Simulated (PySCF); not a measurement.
# One shape, several levels: SeCl2 (SMILES Cl[Se]Cl)

Aim: a comparison of 4 runs (DF-CCSD(T)/LANL08, RI-MP2/def2-mTZVP, DF-CCSD(T)/6-311G**) of SeCl2. The job is set up through a Python script.

The calculation is run with PySCF 2.14.0.

6 further runs of the same task are left out: 6 set aside as unsound or not needed.

### Step 1. The molecule

The species is SeCl2 (3 atoms), meant as a singlet with charge 0. As SMILES, `Cl[Se]Cl`. The shape comes from GFN2-xTB, which is rough for such elements, and wasn't checked as a minimum.

Bond lengths: Se1–Cl2 2.135 Å, Se1–Cl3 2.135 Å. Angles: Cl2–Se1–Cl3 100.0°.

### Step 2. A single-point energy at DF-CCSD(T)/LANL08 (density fitting, core potential) (run 1)

Input file job.py:

```python
from pyscf import gto, scf, cc

mol = gto.M(
    atom='Se 0.005070 -0.006990 -0.914770; Cl 1.633290 -0.018680 0.466420; Cl -1.638360 0.025670 0.448350',
    basis='lanl08',
    charge=0,
    verbose=3,
    ecp='lanl08',
    max_memory=1860,
)

mf = scf.RHF(mol)
mf = mf.density_fit()
mf.kernel()

mycc = cc.CCSD(mf).density_fit()
mycc.kernel()
e_t = mycc.ccsd_t()
etot = mycc.e_tot + e_t
print('Final energy', etot)
dip = mf.dip_moment()
pop, q = mf.mulliken_pop()
```

On the command line:

```
$ OMP_NUM_THREADS=1 python job.py
```

The log of the run:

```text
WARN: Even tempered Gaussians are generated as DF auxbasis for  Se Cl

converged SCF energy = -38.367632320003
E(RCCSD) = -38.52030471279725  E_corr = -0.1526723927942711
RCCSD(T) correction = -0.00278180326246472
Final energy -38.52308651605971
Dipole moment(X, Y, Z, Debye):  0.01257, -0.01649, -2.15684
 ** Mulliken pop  **
pop of  0 Se 4s          -0.92202
pop of  0 Se 5s           1.38407
pop of  0 Se 6s           1.50092
pop of  0 Se 4px         -0.01261
pop of  0 Se 4py         -0.03303
pop of  0 Se 4pz         -0.01590
pop of  0 Se 5px          0.48301
pop of  0 Se 5py          1.14339
pop of  0 Se 5pz          0.58721
pop of  0 Se 6px          0.12399
pop of  0 Se 6py          0.89465
pop of  0 Se 6pz          0.37536
pop of  1 Cl 3s          -0.21098
pop of  1 Cl 4s           1.35249
pop of  1 Cl 5s           0.85193
pop of  1 Cl 3px         -0.00734
pop of  1 Cl 3py         -0.00971
pop of  1 Cl 3pz         -0.00803
pop of  1 Cl 4px          0.76698
pop of  1 Cl 4py          0.99063
pop of  1 Cl 4pz          0.83163
pop of  1 Cl 5px          0.79607
pop of  1 Cl 5py          1.01638
pop of  1 Cl 5pz          0.87539
pop of  2 Cl 3s          -0.21098
pop of  2 Cl 4s           1.35248
pop of  2 Cl 5s           0.85194
pop of  2 Cl 3px         -0.00730
pop of  2 Cl 3py         -0.00971
pop of  2 Cl 3pz         -0.00806
pop of  2 Cl 4px          0.76362
pop of  2 Cl 4py          0.99054
pop of  2 Cl 4pz          0.83498
pop of  2 Cl 5px          0.79244
pop of  2 Cl 5py          1.01634
pop of  2 Cl 5pz          0.87921
 ** Mulliken atomic charges  **
charge of    0Se =      0.49094
charge of    1Cl =     -0.24544
charge of    2Cl =     -0.24550
```

Run time: 0.88 s. Hardware: 1 thread of AMD EPYC 9B45 (Zen 5), shared host; peak memory 0.12 GiB.

### Step 3. A single-point energy at RI-MP2/def2-mTZVP (density fitting with def2-universal-jkfit) (run 2)

Input file mol.sdf:

```

     RDKit          3D

  3  2  0  0  0  0  0  0  0  0999 V2000
    0.0051   -0.0070   -0.9148 Se  0  0  0  0  0  2  0  0  0  0  0  0
    1.6333   -0.0187    0.4664 Cl  0  0  0  0  0  0  0  0  0  0  0  0
   -1.6384    0.0257    0.4484 Cl  0  0  0  0  0  0  0  0  0  0  0  0
  2  1  1  0
  3  1  1  0
M  END
$$$$
```

Input file calc.py:

```python
from pyscf import gto, scf, mp
from rdkit import Chem

rd = Chem.MolFromMolFile('mol.sdf', removeHs=False, sanitize=False)
xyz = rd.GetConformer().GetPositions()
geom = [(a.GetSymbol(), tuple(x)) for a, x in zip(rd.GetAtoms(), xyz)]
for s, x in geom:
    print('%-2s %12.6f %12.6f %12.6f' % (s, *x))

system = gto.Mole()
system.atom = geom
system.basis = 'def2-mtzvp'
system.max_memory = 1860
system.spin = 0
system.verbose = 4
system.build()

myscf = scf.RHF(system)
myscf = myscf.density_fit(auxbasis='def2-universal-jkfit')
myscf.kernel()

pt = mp.MP2(myscf, frozen=19).density_fit().run()
etot = pt.e_tot
print('E = %.10f Eh' % etot)
myscf.analyze()
```

On the command line:

```
$ OMP_NUM_THREADS=1 python calc.py
```

The log of the run:

```text
Se     0.005100    -0.007000    -0.914800
Cl     1.633300    -0.018700     0.466400
Cl    -1.638400     0.025700     0.448400

PySCF version 2.14.0

[... 81 lines left out ...]
MO #3   energy= -104.864957091281  occ= 2
[... 10 lines left out ...]
MO #14  energy= -8.0572051747515   occ= 2
[... 10 lines left out ...]
MO #25  energy= -1.17034133544878  occ= 2
[... 10 lines left out ...]
MO #36  energy= 0.048675917121962  occ= 0
[... 10 lines left out ...]
MO #47  energy= 0.565461961680746  occ= 0
[... 10 lines left out ...]
MO #58  energy= 0.959699420628205  occ= 0
[... 10 lines left out ...]
MO #69  energy= 2.60927448827049   occ= 0
[... 10 lines left out ...]
MO #80  energy= 25.0079103700923   occ= 0
[... 86 lines left out ...]
Dipole moment(X, Y, Z, Debye):  0.00905, -0.01060, -1.38352
```

Wall time 0.78 s (1 thread of AMD EPYC 9B45 (Zen 5), shared host); peak memory 0.18 GiB.

Run 3 isn't shown in full; the table further down has it.

### Step 4. The energy at DF-CCSD(T)/6-311G(d,p) (sfX2C, density fitting with def2-universal-jkfit, Cartesian functions) (run 4)

Input file input.py:

```python
from pyscf import gto, cc

mol = gto.Mole()
mol.atom = 'Se 0.005070 -0.006990 -0.914770; Cl 1.633290 -0.018680 0.466420; Cl -1.638360 0.025670 0.448350'
mol.spin = 0
mol.charge = 0
mol.max_memory = 1860
mol.cart = True
mol.verbose = 4
mol.basis = '6-311g**'
mol.build()

myscf = mol.RHF()
myscf = myscf.x2c()
myscf = myscf.density_fit(auxbasis='def2-universal-jkfit')
myscf.kernel()

mycc = cc.CCSD(myscf, frozen=19).density_fit()
mycc.kernel()
e_t = mycc.ccsd_t()
e_final = mycc.e_tot + e_t
print(f'total energy: {e_final:.8f} hartree')
myscf.analyze()
```

On the command line:

```
$ OMP_NUM_THREADS=1 python input.py
```

The log of the run:

```text
PySCF version 2.14.0

[INPUT] num. atoms = 3
[INPUT] num. electrons = 68
[INPUT] charge = 0
[INPUT] spin (= nelec alpha-beta = 2S) = 0
[INPUT] symmetry False subgroup None
[INPUT] Mole.unit = angstrom
[INPUT] Cartesian GTO integrals (6d 10f)
[INPUT] Symbol           X                Y                Z      unit          X                Y                Z       unit  Magmom
[INPUT]  1 Se     0.005070000000  -0.006990000000  -0.914770000000 AA    0.009580911452  -0.013209185611  -1.728664766968 Bohr   0.0
[INPUT]  2 Cl     1.633290000000  -0.018680000000   0.466420000000 AA    3.086470781991  -0.035300084007   0.881406059020 Bohr   0.0
[INPUT]  3 Cl    -1.638360000000   0.025670000000   0.448350000000 AA   -3.096051693442   0.048509269618   0.847258707949 Bohr   0.0

[... 89 lines left out ...]
One-electron Energy =                -5312.881436422593652
[... 14 lines left out ...]
MO #10  energy= -9.27669160050505  occ= 2
[... 12 lines left out ...]
MO #23  energy= -2.66159052342439  occ= 2
[... 12 lines left out ...]
MO #36  energy= 0.0435778204939237 occ= 0
[... 12 lines left out ...]
MO #49  energy= 0.564071070711252  occ= 0
[... 12 lines left out ...]
MO #62  energy= 1.26171747759223   occ= 0
[... 12 lines left out ...]
MO #75  energy= 3.43124287565859   occ= 0
[... 12 lines left out ...]
MO #88  energy= 26.1119579537899   occ= 0
[... 12 lines left out ...]
MO #101 energy= 816.115013482826   occ= 0
[... 107 lines left out ...]
Dipole moment(X, Y, Z, Debye):  0.00945, -0.01174, -1.53461
```

Wall time 26 s (1 thread of AMD EPYC 9B45 (Zen 5), shared host); peak memory 0.48 GiB.

### Step 5. Overview of the runs

```csv
run,level,core potential,integral approximation,energy (Eh),dipole moment (D) of the reference,HOMO energy (eV),LUMO energy (eV),wall time
1,"DF-CCSD(T)/LANL08 (density fitting, core potential)",lanl08,auto,-38.523087,2.16,-10.47,0.47,0.88 s
2,RI-MP2/def2-mTZVP (density fitting with def2-universal-jkfit),–,def2-universal-jkfit,-3319.343567,1.38,-9.83,1.21,0.78 s
3,"RI-MP2/def2-mTZVP (sfX2C, density fitting with def2-universal-jkfit)",–,def2-universal-jkfit,-3343.826853,1.47,-9.85,1.12,0.87 s
4,"DF-CCSD(T)/6-311G** (sfX2C, density fitting with def2-universal-jkfit, Cartesian functions)",–,def2-universal-jkfit,-3347.091781,1.53,-9.95,0.95,26 s
```

### Step 6. Summary of results

| quantity | value |
| --- | --- |
| run 4: total energy | -3347.09178 Eh |
| run 4: dipole moment (Hartree–Fock density) | 1.53 D |
| run 4: HOMO energy (Hartree–Fock orbitals) | -9.95 eV |
| run 4: LUMO energy (Hartree–Fock orbitals) | 0.95 eV |
| run 4: HOMO–LUMO gap (Hartree–Fock orbitals) | 10.90 eV |
| run 4: correlation energy (19 core orbitals frozen) | -576.8 mEh |
| run 4: (T) correction | -16.59 mEh |
| run 4: T1 diagnostic | 0.010 |

Some runs of one species differ in core potentials or relativity; totals across that change don't compare. All runs together took 28 s, the longest 26 s.
